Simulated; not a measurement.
# Cr: a trial structure relaxed

Where does Cr go from the start given, trigonal selenium type (P3_121, No. 152)?

Program: an electronic-structure code. Level of theory: DFT PBE, scalar-relativistic, plane waves, PAW. These are calculated values, not measurements.

## 1. The system as given

The structure is trigonal, space group P3_121 (No. 152). Conventional cell: a = 3.441 Å, b = 3.441 Å, c = 3.904 Å, α = 90.00°, β = 90.00°, γ = 120.00°. Cr (site symmetry 2) has 2 Cr at 1.87 Å as nearest neighbours.

Coordinates:

```
Cr
1.0
     3.44126    0.00000    0.00000
    -1.72063    2.98022    0.00000
     0.00000    0.00000    3.90422
Cr
3
Direct
  0.22540 0.00000 0.33333
  0.00000 0.22540 0.66667
  0.77460 0.77460 0.00000
```

## 2. Quick check of gap, pressure and forces

input.yaml reads:

```yaml
crystal:
  lattice:
    - [3.4412579625, 0.0, 0.0]
    - [-1.7206289813, 2.9802168165, 0.0]
    - [0.0, 0.0, 3.9042223541]
  atoms:
    - { symbol: Cr, position: [0.2254, 0.0, 0.3333333333], spin: 3.0 }
    - { symbol: Cr, position: [0.0, 0.2254, 0.6666666667], spin: 3.0 }
    - { symbol: Cr, position: [0.7746, 0.7746, 0.0], spin: 3.0 }
basis:
  ecutwfc: 420
kpoints:
  mp_grid: { grid: [6, 6, 6] }
hamiltonian:
  xc: pbe
scf:
  occupations: { method: gaussian, width: 0.1 }
  lower_state_search: "off"
output:
  forces: true
  stress: true
  eigenvalues: true
  populations: true
magnetization:
  spin_polarized: true
```

Log, shortened:

```text
Warning: RAYON_NUM_THREADS=1 ignored (pool sized by the plan → 1); use --threads N
[...]
Pseudopotentials: kind: paw
Pseudopotential: Cr, paw, valence charge 14, recommended cutoff 420 eV (normal), Cr.paw
Functional definition: PBE
[...]
Crystal: 3 atoms, lattice volume = 40.041 Å³
Basis set: ecut = 420 eV, 781 PW (Γ), exchange–correlation on 48×48×54 points (8 copies of the dense FFT grid, shifted against one another)
Bands: 31, of which v1, the nominal top of the filled ones, is band 21 counted from 1 (20 counted from 0)
Symmetry: 6 space group operations
Space group: P3121 (ITA 152), of the structure as read, at distance tolerance 3.4e-5 Å
Magnetic group: BNS 152.33 (UNI 1263), of the structure as read, at distance tolerance 3.4e-5 Å
k-points: 34 of 216 (time reversal used)
[...]
Starting moments: Σ|m| = 9 μB on 3 of 3 sites
[...]
WARN: the starting moments were not kept: the SCF closed with an absolute magnetisation of 1.6e-5 μB, where they sum to 9 μB in size (3 sites). That is at most 0.1 of that sum. Measured as dr2_m measures the in/out step, that magnetisation stands 8.2e-11 eV from none, at or under the [...]
Free energy (F): -10127.974786 eV
[...]
E sigma→0 (E₀):  -10127.965525 eV
Entropy (-TS):   -0.018521 eV (-6.174 meV/atom)
Fermi energy:    16.585271 eV
[...]
--- Forces (eV/Å), atoms counted from 1 ---
  atom   1  Cr     4.84718350     0.00000000     0.00000000
  atom   2  Cr    -2.42359175     4.19778405    -0.00000000
  atom   3  Cr    -2.42359175    -4.19778405     0.00000000
[...]
--- Stress (GPa, compression-positive) ---
       15.977040       0.000000      -0.000000
        0.000000      15.977040      -0.000000
       -0.000000      -0.000000      28.818289
  P = ⅓ Tr σ = 20.2575 GPa (202.575 kbar)
--- Band table (eV; the first three rows and the last of 68) ---
[...]
--- Löwdin populations: 3 sites ---
  site symbol       q [e]    m [muB]
     0     Cr     13.9383     0.0000
     1     Cr     13.9383     0.0000
     2     Cr     13.9383     0.0000
  spilling = 0.004411 (of n_electrons = 42.000000)
```

It took 10 s on 1 thread of an x86-64 CPU, shared host; peak memory 0.42 GiB.

Per atom:

| atom | Löwdin electrons |
| --- | --- |
| Cr1 | 13.94 |
| Cr2 | 13.94 |
| Cr3 | 13.94 |

The Löwdin counts miss 0.19 of the 42 electrons, which the atomic orbitals do not span, so they are no charges.

From the probe: pressure 20.3 GPa, largest force 4.85 eV/Å, gap on this mesh none (metal). Stress or forces are large, so a loose relaxation on a coarse mesh comes first.

## 3. A loose first relaxation

input.yaml reads:

```yaml
crystal:
  lattice:
    - [3.4412579625, 0.0, 0.0]
    - [-1.7206289813, 2.9802168165, 0.0]
    - [0.0, 0.0, 3.9042223541]
  atoms:
    - { symbol: Cr, position: [0.2254, 0.0, 0.3333333333] }
    - { symbol: Cr, position: [0.0, 0.2254, 0.6666666667] }
    - { symbol: Cr, position: [0.7746, 0.7746, 0.0] }
basis:
  ecutwfc: 420
kpoints:
  mp_grid: { grid: [6, 6, 4] }
hamiltonian:
  xc: pbe
scf:
  occupations: { method: gaussian, width: 0.1 }
  lower_state_search: "off"
output:
  forces: true
  stress: true
  eigenvalues: true
relax:
  adjacent_minimum: "off"
  f_tol: 0.04
  max_steps: 70
  cell: { stress_tol: 0.4 }
```

Log:

```text
Warning: RAYON_NUM_THREADS=1 ignored (pool sized by the plan → 1); use --threads N
Engine: dft, x86_64-unknown-linux-gnu
[... 3 set-up lines as earlier in the session ...]
  parameter kappa = 0.804
  parameter beta = 0.06672455060314922
  exchange = pbe_x(kappa = kappa, mu = beta*pi^2/3)
  correlation = pbe_c(beta = beta)
Crystal: 3 atoms, lattice volume = 40.041 Å³
Basis set: ecut = 420 eV, 781 PW (Γ), exchange–correlation on 48×48×54 points (8 copies of the dense FFT grid, shifted against one another)
Bands: 26, of which v1, the nominal top of the filled ones, is band 21 counted from 1 (20 counted from 0)
[... 2 set-up lines as earlier in the session ...]
k-points: 24 of 144 (time reversal used)
Non-local potential: Cr, projectors of the file, l = 0: 3, l = 1: 2, l = 2: 3, l = 3: 1
PAW form: soft (Blöchl's): semilocal exchange-correlation on the pseudo side does not see the compensation charge
PAW one-centre angular grid: Cr, 590 points (default); XC on 64 Gauss nodes
Initial density: superposition of atomic densities (neutral atoms: chi_scale 0, normalization atom), corrected by the library's trained network
Initial wavefunctions: pseudopotential atomic-orbital guess
Functional: x = pbe(κ = 0.804, μ = 0.2195149727645171), c = pbe(β = 0.06672455060314922)
SCF iter   1: F=—  HF=-10127.997645 eV  |F-HF|=—  |Δ(HF+E_count)|=         —  Δρ=1.90e-2  dr2=9.41e-2  ethr=1.77e-3  ⟨swp⟩=3.3  Hψ=2086  notcnv=0
preconditioner: auto → Kerker (q_TF=auto, 2.750 Å⁻¹)  [metal: Δε(μ)=0.022 eV  Ē_g=3.757 eV  σ=0.100 eV  W_gap=0.12  n_scr=20 (ndim 8)  ℏωp=24.9 eV  f_vac=0.000  D(μ)=4.11/eV (n_scr^D=58)]
SCF iter   2: F=—  HF=-10127.976682 eV  |F-HF|=—  |Δ(HF+E_count)|=   2.10e-2  Δρ=1.01e-2  dr2=3.17e-2  ethr=2.24e-4  ⟨swp⟩=1.0  Hψ=816  notcnv=0
SCF iter   3: F=—  HF=-10127.970740 eV  |F-HF|=—  |Δ(HF+E_count)|=   5.94e-3  Δρ=2.12e-3  dr2=2.12e-3  ethr=7.56e-5  ⟨swp⟩=2.3  Hψ=815  notcnv=0
SCF iter   4: F=—  HF=-10127.970426 eV  |F-HF|=—  |Δ(HF+E_count)|=   3.14e-4  Δρ=6.29e-4  dr2=9.80e-5  ethr=5.05e-6  ⟨swp⟩=2.0  Hψ=838  notcnv=0
SCF iter   5: F=—  HF=-10127.970461 eV  |F-HF|=—  |Δ(HF+E_count)|=   3.49e-5  Δρ=2.25e-4  dr2=1.18e-5  ethr=2.33e-7  ⟨swp⟩=2.1  Hψ=1012  notcnv=0
SCF iter   6: F=—  HF=-10127.970459 eV  |F-HF|=—  |Δ(HF+E_count)|=   2.30e-6  Δρ=4.64e-5  dr2=4.82e-7  ethr=2.82e-8  ⟨swp⟩=3.0  Hψ=1136  notcnv=0
SCF iter   7: F=-10127.970459 eV  HF=-10127.970459 eV  |F-HF|=5.15e-10  |Δ(HF+E_count)|=   1.64e-7  Δρ=7.09e-6  dr2=1.32e-8  ethr=2.38e-10  ⟨swp⟩=4.7  Hψ=1985  notcnv=0
SCF 1 converged in 7 iterations: F = -10127.970459 eV  dr2 = 1.32e-8
relax step   1: F+E_penalty+E_count = -10127.97045902 eV  Δ(F+E_penalty+E_count) = +0.000e0 eV  max|allowed force component| = 4.749e0 eV/Å  Δτ_max = 0.0000 Å  P = +20.272 GPa  Ω = 40.041 Å³  (7 SCF iters, dr2 threshold 1.00e-7 eV, accepted)
Crystal: 3 atoms, lattice volume = 39.956 Å³
Basis set: ecut = 420 eV, 787 PW (Γ), exchange–correlation on 48×48×54 points (8 copies of the dense FFT grid, shifted against one another)
Initial density: handed on by an earlier stage of this run
Initial wavefunctions: those handed on with the density
iter 1 solved again at ethr=6.14e-4 eV; its pass at ethr=3.10e-3 eV (dr2=2.58e-1 eV) is discarded
SCF iter   1: F=—  HF=-10128.988174 eV  |F-HF|=—  |Δ(HF+E_count)|=         —  Δρ=3.14e-2  dr2=2.58e-1  ethr=6.14e-4  ⟨swp⟩=1.0  Hψ=3575  notcnv=0
preconditioner: auto → Kerker (q_TF=auto, 2.751 Å⁻¹)  [metal: Δε(μ)=0.006 eV  Ē_g=3.561 eV  σ=0.100 eV  W_gap=0.04  n_scr=20 (ndim 8)  ℏωp=24.9 eV  f_vac=0.000  D(μ)=5.30/eV (n_scr^D=84)]
SCF iter   2: F=—  HF=-10128.941517 eV  |F-HF|=—  |Δ(HF+E_count)|=   4.67e-2  Δρ=1.22e-2  dr2=3.55e-2  ethr=6.14e-4  ⟨swp⟩=2.0  Hψ=941  notcnv=0
SCF iter   3: F=—  HF=-10128.936829 eV  |F-HF|=—  |Δ(HF+E_count)|=   4.69e-3  Δρ=4.20e-3  dr2=4.76e-3  ethr=8.44e-5  ⟨swp⟩=1.9  Hψ=797  notcnv=0
SCF iter   4: F=—  HF=-10128.936360 eV  |F-HF|=—  |Δ(HF+E_count)|=   4.69e-4  Δρ=8.64e-4  dr2=1.73e-4  ethr=1.13e-5  ⟨swp⟩=2.0  Hψ=862  notcnv=0
SCF iter   5: F=—  HF=-10128.936476 eV  |F-HF|=—  |Δ(HF+E_count)|=   1.16e-4  Δρ=1.45e-4  dr2=5.52e-6  ethr=4.11e-7  ⟨swp⟩=2.0  Hψ=850  notcnv=0
SCF iter   6: F=—  HF=-10128.936477 eV  |F-HF|=—  |Δ(HF+E_count)|=   6.05e-7  Δρ=4.88e-5  dr2=8.06e-7  ethr=1.31e-8  ⟨swp⟩=2.5  Hψ=1116  notcnv=0
SCF iter   7: F=-10128.936477 eV  HF=-10128.936477 eV  |F-HF|=1.99e-8  |Δ(HF+E_count)|=   5.46e-8  Δρ=1.45e-5  dr2=6.06e-8  ethr=7.14e-10  ⟨swp⟩=5.0  Hψ=2284  notcnv=0
SCF 2 converged in 7 iterations: F = -10128.936477 eV  dr2 = 6.06e-8
relax step   2: F+E_penalty+E_count = -10128.93647692 eV  Δ(F+E_penalty+E_count) = -9.660e-1 eV  max|allowed force component| = 3.519e0 eV/Å  Δτ_max = 0.0808 Å  P = +10.250 GPa  Ω = 39.956 Å³  energy of the carried Pulay correction = +5.321e-5 eV  (7 SCF iters, dr2 threshold 3.00e-7 eV, accepted)
Crystal: 3 atoms, lattice volume = 39.204 Å³
Basis set: ecut = 420 eV, 775 PW (Γ), exchange–correlation on 48×48×54 points (8 copies of the dense FFT grid, shifted against one another)
iter 1 solved again at ethr=2.14e-3 eV; its pass at ethr=3.10e-3 eV (dr2=9.00e-1 eV) is discarded
SCF iter   1: F=—  HF=-10130.547792 eV  |F-HF|=—  |Δ(HF+E_count)|=         —  Δρ=6.23e-2  dr2=9.01e-1  ethr=2.14e-3  ⟨swp⟩=1.0  Hψ=3688  notcnv=0
preconditioner: auto → Kerker (q_TF=auto, 2.760 Å⁻¹)  [metal: Δε(μ)=0.037 eV  Ē_g=3.442 eV  σ=0.100 eV  W_gap=0.20  n_scr=20 (ndim 8)  ℏωp=25.2 eV  f_vac=0.000  D(μ)=3.55/eV (n_scr^D=52)]
SCF iter   2: F=—  HF=-10130.367365 eV  |F-HF|=—  |Δ(HF+E_count)|=   1.80e-1  Δρ=2.50e-2  dr2=1.18e-1  ethr=2.14e-3  ⟨swp⟩=2.3  Hψ=947  notcnv=0
SCF iter   3: F=—  HF=-10130.354104 eV  |F-HF|=—  |Δ(HF+E_count)|=   1.33e-2  Δρ=9.40e-3  dr2=1.91e-2  ethr=2.81e-4  ⟨swp⟩=2.2  Hψ=929  notcnv=0  defer=8
SCF iter   4: F=—  HF=-10130.354385 eV  |F-HF|=—  |Δ(HF+E_count)|=   2.81e-4  Δρ=2.15e-3  dr2=9.40e-4  ethr=4.56e-5  ⟨swp⟩=2.0  Hψ=818  notcnv=0  defer=8
SCF iter   5: F=—  HF=-10130.354569 eV  |F-HF|=—  |Δ(HF+E_count)|=   1.84e-4  Δρ=4.36e-4  dr2=4.40e-5  ethr=2.24e-6  ⟨swp⟩=2.0  Hψ=839  notcnv=0  defer=8
SCF iter   6: F=—  HF=-10130.354559 eV  |F-HF|=—  |Δ(HF+E_count)|=   9.98e-6  Δρ=1.11e-4  dr2=3.65e-6  ethr=1.05e-7  ⟨swp⟩=2.0  Hψ=827  notcnv=0  defer=8
SCF iter   7: F=—  HF=-10130.354560 eV  |F-HF|=—  |Δ(HF+E_count)|=   3.14e-7  Δρ=3.14e-5  dr2=3.01e-7  ethr=7.14e-10  ⟨swp⟩=4.5  Hψ=2662  notcnv=0
SCF iter   8: F=-10130.354560 eV  HF=-10130.354560 eV  |F-HF|=2.57e-9  |Δ(HF+E_count)|=   7.21e-8  Δρ=8.31e-6  dr2=1.49e-8  ethr=7.14e-10  ⟨swp⟩=3.8  Hψ=1794  notcnv=0
SCF 3 converged in 8 iterations: F = -10130.354560 eV  dr2 = 1.49e-8
relax step   3: F+E_penalty+E_count = -10130.35455954 eV  Δ(F+E_penalty+E_count) = -1.418e0 eV  max|allowed force component| = 1.228e0 eV/Å  Δτ_max = 0.1622 Å  P = -3.253 GPa  Ω = 39.204 Å³  energy of the carried Pulay correction = +5.349e-4 eV  (8 SCF iters, dr2 threshold 3.00e-7 eV, accepted)
[... from here on, the SCF cycles and remarks between the steps are left out ...]
relax step   4: F+E_penalty+E_count = -10130.93043752 eV  Δ(F+E_penalty+E_count) = -5.759e-1 eV  max|allowed force component| = 4.284e-1 eV/Å  Δτ_max = 0.0765 Å  P = -4.300 GPa  Ω = 38.173 Å³  energy of the carried Pulay correction = +1.209e-3 eV  (7 SCF iters, dr2 threshold 3.00e-7 eV, accepted)
relax step   5: F+E_penalty+E_count = -10131.50257991 eV  Δ(F+E_penalty+E_count) = -5.721e-1 eV  max|allowed force component| = 1.520e-1 eV/Å  Δτ_max = 0.0422 Å  P = -3.714 GPa  Ω = 37.210 Å³  energy of the carried Pulay correction = +1.856e-3 eV  (7 SCF iters, dr2 threshold 3.00e-7 eV, accepted)
relax step   6: F+E_penalty+E_count = -10131.99873816 eV  Δ(F+E_penalty+E_count) = -4.962e-1 eV  max|allowed force component| = 4.318e-1 eV/Å  Δτ_max = 0.0335 Å  P = -0.453 GPa  Ω = 36.073 Å³  energy of the carried Pulay correction = +2.640e-3 eV  (6 SCF iters, dr2 threshold 3.00e-7 eV, accepted)
relax step   7: F+E_penalty+E_count = -10132.55155165 eV  Δ(F+E_penalty+E_count) = -5.528e-1 eV  max|allowed force component| = 3.225e-1 eV/Å  Δτ_max = 0.0041 Å  P = -1.200 GPa  Ω = 35.477 Å³  energy of the carried Pulay correction = +3.061e-3 eV  (6 SCF iters, dr2 threshold 3.00e-7 eV, accepted)
relax step   8: F+E_penalty+E_count = -10132.91623734 eV  Δ(F+E_penalty+E_count) = -3.647e-1 eV  max|allowed force component| = 2.629e-1 eV/Å  Δτ_max = 0.0060 Å  P = +1.527 GPa  Ω = 34.471 Å³  energy of the carried Pulay correction = +3.786e-3 eV  (6 SCF iters, dr2 threshold 3.00e-7 eV, accepted)
relax step   9: F+E_penalty+E_count = -10133.05921591 eV  Δ(F+E_penalty+E_count) = -1.430e-1 eV  max|allowed force component| = 4.163e-3 eV/Å  Δτ_max = 0.0138 Å  P = -2.295 GPa  Ω = 34.541 Å³  energy of the carried Pulay correction = +3.735e-3 eV  (6 SCF iters, dr2 threshold 3.00e-7 eV, accepted)
relax step  10: F+E_penalty+E_count = -10133.06344905 eV  Δ(F+E_penalty+E_count) = -4.233e-3 eV  max|allowed force component| = 1.318e-3 eV/Å  Δτ_max = 0.0003 Å  P = +0.236 GPa  Ω = 34.199 Å³  energy of the carried Pulay correction = +3.986e-3 eV  (6 SCF iters, dr2 threshold 3.00e-7 eV, accepted)
relax step  11: F+E_penalty+E_count = -10133.13046952 eV  Δ(F+E_penalty+E_count) = -6.702e-2 eV  max|allowed force component| = 1.308e-3 eV/Å  Δτ_max = 0.0000 Å  P = +3.481 GPa  Ω = 34.199 Å³  stress off target by 5.04e0 GPa  SCF on the basis re-selected at this cell (its energy is not comparable with the rows above)  (6 SCF iters)
relax step  12: F+E_penalty+E_count = -10133.14028420 eV  Δ(F+E_penalty+E_count) = -9.815e-3 eV  max|allowed force component| = 8.843e-5 eV/Å  Δτ_max = 0.0001 Å  P = +0.496 GPa  Ω = 34.580 Å³  energy of the carried Pulay correction = -2.131e-4 eV  (6 SCF iters, dr2 threshold 3.00e-7 eV, accepted)
relax step  13: F+E_penalty+E_count = -10133.14057332 eV  Δ(F+E_penalty+E_count) = -2.891e-4 eV  max|allowed force component| = 1.954e-5 eV/Å  Δτ_max = 0.0000 Å  P = -0.024 GPa  Ω = 34.649 Å³  energy of the carried Pulay correction = -2.502e-4 eV  (6 SCF iters, dr2 threshold 3.00e-7 eV, accepted)
iter 1 solved again at ethr=1.67e-9 eV; its pass at ethr=3.10e-3 eV (dr2=7.02e-7 eV) is discarded
SCF iter   1: F=—  HF=-10133.140804 eV  |F-HF|=—  |Δ(HF+E_count)|=         —  Δρ=2.33e-4  dr2=4.09e-7  ethr=1.67e-9  ⟨swp⟩=3.0  Hψ=3619  notcnv=0
preconditioner: auto → none  [insulator: Δε(μ)=0.137 eV  Ē_g=3.562 eV  σ=0.100 eV  W_gap=0.67  n_scr=8 (ndim 8)  ℏωp=26.8 eV  f_vac=0.000  D(μ)=2.25/eV (n_scr^D=26)  ε∞_Penn≈57.4]
SCF iter   2: F=—  HF=-10133.140849 eV  |F-HF|=—  |Δ(HF+E_count)|=   4.53e-5  Δρ=1.16e-4  dr2=1.01e-7  ethr=9.73e-10  ⟨swp⟩=1.0  Hψ=624  notcnv=0
iter 3 did not close the SCF: its close was put off for the readings that it lacked (scf_convergence_deferred on its scf_iter line)
SCF iter   3: F=-10133.140856 eV  HF=-10133.140856 eV  |F-HF|=1.25e-9  |Δ(HF+E_count)|=   6.99e-6  Δρ=2.60e-6  dr2=1.54e-9  ethr=2.40e-10  ⟨swp⟩=1.0  Hψ=624  notcnv=0
iter 4 did not close the SCF: its close was put off for the readings that it lacked (scf_convergence_deferred on its scf_iter line)
SCF iter   4: F=-10133.140856 eV  HF=-10133.140856 eV  |F-HF|=7.28e-12  |Δ(HF+E_count)|=  2.58e-10  Δρ=3.40e-7  dr2=7.56e-12  ethr=3.67e-12  ⟨swp⟩=2.9  Hψ=1113  notcnv=0
iter 5 did not close the SCF: its close was put off for the readings that it lacked (scf_convergence_deferred on its scf_iter line)
SCF iter   5: F=-10133.140856 eV  HF=-10133.140856 eV  |F-HF|=0.00e0  |Δ(HF+E_count)|=  7.28e-12  Δρ=1.41e-7  dr2=1.32e-12  ethr=1.00e-12  ⟨swp⟩=1.0  Hψ=624  notcnv=0
iter 6 did not close the SCF: its close was put off for the readings that it lacked (scf_convergence_deferred on its scf_iter line)
SCF iter   6: F=-10133.140856 eV  HF=-10133.140856 eV  |F-HF|=1.82e-12  |Δ(HF+E_count)|=  3.64e-12  Δρ=2.10e-8  dr2=3.12e-14  ethr=1.00e-12  ⟨swp⟩=1.0  Hψ=624  notcnv=0
SCF iter   7: F=-10133.140856 eV  HF=-10133.140856 eV  |F-HF|=1.82e-12  |Δ(HF+E_count)|=    0.00e0  Δρ=1.85e-9  dr2=2.46e-16  ethr=1.00e-12  ⟨swp⟩=1.0  Hψ=1344  notcnv=0
SCF 14 converged in 7 iterations: F = -10133.140856 eV  dr2 = 2.46e-16
relax step  14: F+E_penalty+E_count = -10133.14085623 eV  Δ(F+E_penalty+E_count) = -2.829e-4 eV  max|allowed force component| = 1.955e-5 eV/Å  Δτ_max = 0.0000 Å  P = -0.008 GPa  Ω = 34.649 Å³  stress off target by 8.85e-3 GPa  SCF on the basis re-selected at this cell (its energy is not comparable with the rows above)  (7 SCF iters)
basis re-selected at this cell: Δ(F+E_penalty+E_count) = -2.829e-4 eV, ΔP = +0.016 GPa vs the last step (what re-selecting the basis moved, of the pressure what is left beyond the Pulay correction that the steps carried, after the strain that the cell walked since its last selection, with what the two solves' SCF thresholds leave and, on support functions, any second-order correction that the steps lacked; it is no measure of the basis error at this ecutwfc). This SCF's stress stands 8.85e-3 GPa from its target on what of the cell is left free (relax.cell.stress_tol is 4.00e-1 GPa) and its largest allowed force component is 1.95e-5 eV/Å (relax.f_tol is 4.00e-2 eV/Å): within both
SCF converged after 7 iterations
Free energy (F): -10133.140856 eV
Harris-Foulkes:  -10133.140856 eV  (|F-HF|=1.82e-12)
Internal energy: -10133.129613 eV  (E = F + TS)
E sigma→0 (E₀):  -10133.135235 eV
Entropy (-TS):   -0.011243 eV (-3.748 meV/atom)
Fermi energy:    19.471807 eV
--- Per-component energies (eV) ---
  E_band       = -432.197068
  E_kinetic    = 1030.876031
  E_local      = -3526.635140  (includes V_loc(G=0)·N_el)
  E_nonlocal   = 235.499949
  E_hartree    = 1541.425342
  E_xc         = -420.841407
  E_vxc        = -537.000897  (∫ρ·V_xc dr)
  E_paw        = -3584.488172  (= ΣΔE_a)
  E_vpaw       = -717.788842  (= ΣTr[D̂ρ^β])
  E_aug_tail   = 0.001147  (compensation charges beyond the density's cutoff)
  E_ewald      = -5408.967363
  E_smearing   = -0.011243  (= −TS)
  E_closure    = -0.000000  (closes the sum)
  Σ components = -10133.140856   (vs F -10133.140856, Δ=0.00e0)
--- Forces (eV/Å), atoms counted from 1 ---
  atom   1  Cr     0.00001955     0.00000000     0.00000000
  atom   2  Cr    -0.00000977     0.00001693    -0.00000000
  atom   3  Cr    -0.00000977    -0.00001693     0.00000000
  max |Σ_I F_I| component: 1.69e-21 eV/Å
--- Stress (GPa, compression-positive) ---
       -0.008852       0.000000       0.000000
        0.000000      -0.008852       0.000000
        0.000000       0.000000      -0.006564
  P = ⅓ Tr σ = -0.0081 GPa (-0.081 kbar)
--- Band table (eV; the first three rows and the last of 24) ---
  k-point 0: bands = ["-52.4162", "-52.1650", "-52.1650", "-23.8338", "-23.8338", "-23.8338", "-23.8338", "-23.3626", "-23.3626", "-23.2320", "-23.1727", "-23.1727", "11.5496", "16.6190", "16.6190", "17.3733", "17.3733", "17.3733", "17.3733", "18.4186", "18.4186", "18.8131", "20.6458", "20.6458", "20.8090", "20.8090"]
  k-point 1: bands = ["-52.3510", "-52.1898", "-52.1024", "-23.8727", "-23.8727", "-23.6534", "-23.6534", "-23.6489", "-23.5537", "-23.5313", "-23.2278", "-23.2278", "13.1664", "16.0099", "16.0099", "17.0142", "17.1777", "17.1777", "17.8710", "17.8710", "19.0062", "20.0835", "20.6088", "20.6088", "21.0326", "21.0326"]
  k-point 2: bands = ["-52.2395", "-52.2395", "-52.0606", "-23.8600", "-23.8600", "-23.8590", "-23.8590", "-23.7720", "-23.4039", "-23.4039", "-23.4039", "-23.4039", "15.1276", "15.1276", "16.3190", "16.3190", "17.0345", "17.0345", "17.0345", "17.0345", "20.9148", "20.9148", "20.9148", "20.9148", "21.7134", "22.0558"]
  k-point 23: bands = ["-52.1800", "-52.1800", "-52.1800", "-24.0346", "-24.0346", "-24.0345", "-23.5496", "-23.5496", "-23.5496", "-23.3574", "-23.3574", "-23.3574", "15.7276", "15.7276", "15.7276", "17.6912", "17.6912", "17.6912", "17.9369", "17.9369", "17.9369", "19.9014", "19.9014", "19.9014", "22.1529", "22.1529"]
--- Relaxed structure (12 steps of the walk, 12 accepted, 2 SCFs on fresh bases) ---
  F+E_penalty+E_count = -10133.14085623 eV   max|allowed force component| = 1.955e-5 eV/Å   (the final SCF, on the basis selected at the relaxed cell)
  cell:  # Å, volume = 34.6492 Å³
    - [3.9839547528227937, 3.341991408865931e-11, -4.3588677082681256e-33]
    - [-1.9919773764403395, 3.4502060234555834, -2.5182072426156272e-33]
    - [-4.9452813274845446e-33, -6.154127874202989e-33, 2.5207731204020067]
  atoms:
    - { symbol: Cr, position: [0.33333303160992706, 1.0194519169349434e-17, 0.3333333333333333] }
    - { symbol: Cr, position: [-5.551115123125783e-17, 0.33333303160992694, 0.6666666666666666] }
    - { symbol: Cr, position: [0.6666669683900732, 0.6666669683900733, -1.9183660361046226e-35] }
```

Run time: 33 s. Hardware: 1 thread of an x86-64 CPU, shared host; peak memory 0.4 GiB.

Step by step:

| step | energy from step 1 (eV/cell) | largest force component (eV/Å) | pressure (GPa) | volume (Å³) |
| --- | --- | --- | --- | --- |
| 1 | 0.0000 | 4.7492 | 20.27 | 40.04 |
| 2 | -0.9660 | 3.5187 | 10.25 | 39.96 |
| 3 | -2.3841 | 1.2279 | -3.25 | 39.20 |
| 4 | -2.9600 | 0.4284 | -4.30 | 38.17 |
| 5 | -3.5321 | 0.1520 | -3.71 | 37.21 |
| 6 | -4.0283 | 0.4318 | -0.45 | 36.07 |
| 7 | -4.5811 | 0.3225 | -1.20 | 35.48 |
| 8 | -4.9458 | 0.2629 | 1.53 | 34.47 |
| 9 | -5.0888 | 0.0042 | -2.29 | 34.54 |
| 10 | -5.0930 | 0.0013 | 0.24 | 34.20 |
| 11 | -5.1600 | 0.0013 | 3.48 | 34.20 |
| 12 | -5.1698 | 0.0001 | 0.50 | 34.58 |
| 13 | -5.1701 | 0.0000 | -0.02 | 34.65 |
| 14 | -5.1704 | 0.0000 | -0.01 | 34.65 |

Step 1 is the start. Steps 11, 14 each repeat the geometry before them on a plane-wave basis chosen anew, so the energy can jump there without any move.

|  | before | after | change |
| --- | --- | --- | --- |
| a (Å) | 3.441 | 3.984 | +15.8 % |
| b (Å) | 3.441 | 3.984 | +15.8 % |
| c (Å) | 3.904 | 2.521 | -35.4 % |
| volume (Å³/atom) | 13.35 | 11.55 | -13.5 % |
| shortest distance (Å) | 1.870 | 2.449 | +30.9 % |
| space group (0.01 Å) | P3_121 | R-3m | changed |

[end of part 1 of 2]
